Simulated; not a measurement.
# BClH5NOSi: energies of removing a hydrogen in Python

Aim: energies of removing a hydrogen, for BClH5NOSi, run from a script.

Program: the Python package of the program. Level of theory: PBE0+D4/def2-SVPD. These are calculated values, not measurements.

### Step 1. The structure

Bond lengths: N1–Si2 1.750 Å, Si2–Cl3 2.070 Å, Si2–B4 1.981 Å, B4–O5 1.422 Å, N1–H6 1.052 Å, N1–H7 1.090 Å, Si2–H8 1.437 Å, B4–H9 1.241 Å, O5–H10 0.999 Å. Angles: N1–Si2–Cl3 107.1°, N1–Si2–B4 111.7°, N1–Si2–H8 111.4°, Cl3–Si2–B4 107.8°, Cl3–Si2–H8 109.1°, B4–Si2–H8 109.6°, Si2–N1–H6 109.4°, Si2–N1–H7 105.4°, H6–N1–H7 101.2°, Si2–B4–O5 119.9°, Si2–B4–H9 116.7°, O5–B4–H9 123.0°, B4–O5–H10 100.7°.

The script holds or builds the structure itself.

### Step 2. Script

bde.py reads:

```python
"""X-H bond energies of BClH5NOSi without relaxation."""

from dataclasses import dataclass

import dft as az


@dataclass(frozen=True)
class Options:
    basis: str = "def2-SVPD"
    xc: str = "pbe0"
    vdw: str = "d4"


cfg = Options()


def energy_of(molecule, charge=0, unpaired=0):
    calc = molecule.calculation().basis(gaussian=cfg.basis).functional(cfg.xc, dispersion=cfg.vdw)
    if charge:
        calc = calc.charge(charge)
    if unpaired:
        calc = calc.spin("collinear", total=unpaired)
    return calc.run().report["free_energy_ev"]

GEOMETRY = """
N    -1.22430   -0.85650   -1.12310
Si   -0.26220   -0.82930    0.33850
Cl    1.33710   -2.10910    0.03890
B     0.46740    0.97560    0.70260
O     1.21620    1.65240   -0.29870
H    -0.68420   -0.40680   -1.90640
H    -2.01590   -0.12400   -0.96270
H    -1.02020   -1.28020    1.47270
H     0.12180    1.51210    1.76720
H     2.14740    1.41460   -0.02630
"""

def without(molecule, index):
    rest = az.Crystal.molecule()
    for i, site in enumerate(molecule.cartesian_sites):
        if i != index:
            rest = rest.atom(site.symbol, site.position_ang)
    return rest


def main() -> None:
    geometry = az.Crystal.molecule()
    for line in GEOMETRY.strip().splitlines():
        symbol, *xyz = line.split()
        geometry = geometry.atom(symbol, [float(v) for v in xyz])

    whole = energy_of(geometry, 0)
    hydrogen = energy_of(az.Crystal.molecule().atom("H", (0, 0, 0)), 0, 1)
    print(f"E(molecule) = {whole:.5f} eV, E(H) = {hydrogen:.5f} eV")
    for index in [6, 7, 8]:
        radical = energy_of(without(geometry, index), 0, 1)
        print(f"H{index}: homolysis {23.060548 * (radical + hydrogen - whole):.1f} kcal/mol")
        anion = energy_of(without(geometry, index), -1)
        print(f"H{index}: loss of a proton {23.060548 * (anion - whole):.1f} kcal/mol")


if __name__ == "__main__":
    main()
```

### Step 3. The calls as engine input

The package turns the script's settings into the engine's input (first run):

```yaml
crystal:
  periodic: [false, false, false]
  atoms:
    - { symbol: "N", position_ang: [-1.2243, -0.8565, -1.1231] }
    - { symbol: Si, position_ang: [-0.2622, -0.8293, 0.3385] }
    - { symbol: Cl, position_ang: [1.3371, -2.1091, 0.0389] }
    - { symbol: B, position_ang: [0.4674, 0.9756, 0.7026] }
    - { symbol: O, position_ang: [1.2162, 1.6524, -0.2987] }
    - { symbol: H, position_ang: [-0.6842, -0.4068, -1.9064] }
    - { symbol: H, position_ang: [-2.0159, -0.124, -0.9627] }
    - { symbol: H, position_ang: [-1.0202, -1.2802, 1.4727] }
    - { symbol: H, position_ang: [0.1218, 1.5121, 1.7672] }
    - { symbol: H, position_ang: [2.1474, 1.4146, -0.0263] }
basis:
  gaussian:
    orbitals: def2-SVPD
hamiltonian:
  xc: pbe0
  dispersion: d4
```

### Step 4. Launch

On the command line:

```sh
python bde.py
```

What it wrote:

```text
E(molecule) = -24675.75915 eV, E(H) = -13.61361 eV
H6: homolysis 109.7 kcal/mol
H6: loss of a proton 371.2 kcal/mol
H7: homolysis 90.0 kcal/mol
H7: loss of a proton 387.8 kcal/mol
H8: homolysis 96.6 kcal/mol
H8: loss of a proton 406.8 kcal/mol
```

Run time: 73 s. Hardware: 1 thread of Arm Neoverse V1, shared host; peak memory 0.5 GiB.

### Step 5. What changed from run to run

The engine's inputs for some of the other runs:

Run 2, against run 1:

```diff
@@ -4,10 +4 @@
-    - { symbol: "N", position_ang: [-1.2243, -0.8565, -1.1231] }
-    - { symbol: Si, position_ang: [-0.2622, -0.8293, 0.3385] }
-    - { symbol: Cl, position_ang: [1.3371, -2.1091, 0.0389] }
-    - { symbol: B, position_ang: [0.4674, 0.9756, 0.7026] }
-    - { symbol: O, position_ang: [1.2162, 1.6524, -0.2987] }
-    - { symbol: H, position_ang: [-0.6842, -0.4068, -1.9064] }
-    - { symbol: H, position_ang: [-2.0159, -0.124, -0.9627] }
-    - { symbol: H, position_ang: [-1.0202, -1.2802, 1.4727] }
-    - { symbol: H, position_ang: [0.1218, 1.5121, 1.7672] }
-    - { symbol: H, position_ang: [2.1474, 1.4146, -0.0263] }
+    - { symbol: H, position_ang: [0.0, 0.0, 0.0] }
@@ -19,0 +11,3 @@
+magnetization:
+  spin_polarized: true
+  initial_magnetization: 1.0
```

Run 7, against run 1:

```diff
@@ -12 +11,0 @@
-    - { symbol: H, position_ang: [0.1218, 1.5121, 1.7672] }
@@ -19,0 +19,3 @@
+magnetization:
+  spin_polarized: true
+  initial_magnetization: 1.0
```

Run 8, against run 1:

```diff
@@ -12 +11,0 @@
-    - { symbol: H, position_ang: [0.1218, 1.5121, 1.7672] }
@@ -19,0 +19 @@
+total_charge: -1.0
```

### Step 6. What the script built

Run 8 starts from these 9 atoms:

```xyz
9

N    -1.224   -0.857   -1.123
Si   -0.262   -0.829    0.339
Cl    1.337   -2.109    0.039
B     0.467    0.976    0.703
O     1.216    1.652   -0.299
H    -0.684   -0.407   -1.906
H    -2.016   -0.124   -0.963
H    -1.020   -1.280    1.473
H     2.147    1.415   -0.026
```

### Step 7. Run by run

The 8 runs, in the order started:

```tsv
run	system	unpaired or total moment	energy (eV)	<S²>	SCF cycles	CPU time (s)
1	BClH5NOSi	not set	-24675.7591	0.00	16	5.6
2	H	1	-13.6136	0.75	7	0.05
3	BClH4NOSi	1	-24657.3874	0.76	34	17
4	BClH4NOSi, charge -1	not set	-24659.6627	0.00	19	5.3
5	BClH4NOSi	1	-24658.2426	0.75	23	13
6	BClH4NOSi, charge -1	not set	-24658.9440	0.00	26	7.6
7	BClH4NOSi	1	-24657.9573	0.75	32	16
8	BClH4NOSi, charge -1	not set	-24658.1196	0.00	29	8.8
```

Totals carry meaning only in balanced differences at one level of theory.

### Step 8. What came out

| quantity | value |
| --- | --- |
| weakest bond to hydrogen among those tried (homolysis) | H7 (counted from 0), 90.0 kcal/mol |
| easiest loss of a proton among those tried | H6, 371.2 kcal/mol |
| runs compared | 8 |

**Reading.** The fragments aren't relaxed and zero-point energy is left out, so these aren't bond dissociation enthalpies. Losing a bare proton in the gas phase costs far more than homolysis, as charges must be parted. All 8 runs converged, in 7 to 34 cycles. The geometry is a force-field or estimated start, not a minimum of this method, and the basis set is short of its limit. All parts are taken at fixed geometry, without zero-point energy.
